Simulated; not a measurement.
# Li2Se: squeezing one contact

An exercise on one series of results from a longer session: the logs are not shown, and one member is left open.

Method: DFT, r2SCAN, PAW with the program's default frozen-core files, scalar-relativistic.

## The structure to begin with

The structure is cubic, space group Fm-3m (No. 225). Conventional cell: a = 5.952 Å, b = 5.952 Å, c = 5.952 Å, α = 90.00°, β = 90.00°, γ = 90.00°. Li (site symmetry -43m) is surrounded by 4 Se at 2.58 Å. Se (site symmetry m-3m) has 8 Li at 2.58 Å as nearest neighbours.

As a file:

```
CELL_PARAMETERS angstrom
0.00000 2.97604 2.97604
2.97604 0.00000 2.97604
2.97604 2.97604 0.00000
ATOMIC_POSITIONS crystal
Li 0.75000 0.75000 0.75000
Li 0.25000 0.25000 0.25000
Se 0.00000 0.00000 0.00000
```

Atoms are numbered in the order of the input: Li1, Li2, Se3.

Set-up of the first run:

The input, input.yaml:

```yaml
crystal:
  lattice:
    - [0.0, 2.9760442648, 2.9760442648]
    - [2.9760442648, 0.0, 2.9760442648]
    - [2.9760442648, 2.9760442648, 0.0]
  atoms:
    - { symbol: Li, position: [0.75, 0.75, 0.75] }
    - { symbol: Li, position: [0.25, 0.25, 0.25] }
    - { symbol: Se, position: [0.0, 0.0, 0.0] }
kpoints:
  mp_grid: { grid: [7, 7, 7] }
scf:
  occupations: { method: fermi_dirac, width: 0.03 }
hamiltonian:
  xc: r2scan
  pseudopotentials: { kind: paw }
output:
  forces: true
  stress: true
  eigenvalues: true
  efg: { contact_densities: true }
  populations: true
```

Started as:

```console
dft run input.yaml --threads 1 --pin off --max-ram 3072MiB --backend cpu --events-out ev --progress --plain --runs-dir out
```

Among the steps run: Shortest bond scaled by 1, PAW; Shortest bond scaled by 0.94, PAW; Shortest bond scaled by 0.82, PAW; Shortest bond scaled by 0.64, PAW; Shortest bond scaled by 0.58, PAW; Shortest bond scaled by 0.58, PAW (cutoff 800 eV).

One of the session's tables, all rows but one given; the rest of the session is left out.

| method | length (Å) | F from the given length (eV/cell) | force along the bond (eV/Å) | pressure (GPa) | gap on the k mesh (eV) | largest force (eV/Å) |
| --- | --- | --- | --- | --- | --- | --- |
| PAW | 1.495 | 5.947 | 20.823 | 30.26 | 3.39 | 20.926 |
| PAW | 1.649 | ? | ? | ? | ? | ? |
| PAW | 2.113 | 0.433 | 2.404 | 3.83 | 3.56 | 2.468 |
| PAW | 2.423 | 0.034 | 0.474 | 0.89 | 3.58 | 0.509 |
| PAW | 2.577 | 0.000 | 0.000 | 0.61 | 3.61 | 0.000 |
| PAW (cutoff 800 eV) | 1.495 | – | 20.821 | 30.25 | 3.39 | 20.924 |

Estimate the missing values for PAW, 1.649.

The run gave: F from the given length (eV/cell): 3.386; force along the bond (eV/Å): 12.798; pressure (GPa): 20.02; gap on the k mesh (eV): 3.70; largest force (eV/Å): 12.885.

Cost: 6 timed runs behind this (inputs of 3 atoms) took 4.9 to 14 s of wall time each (median 13 s), on one thread of Arm Neoverse V2. The hosts were shared, so the times are rough. The program was a development build.
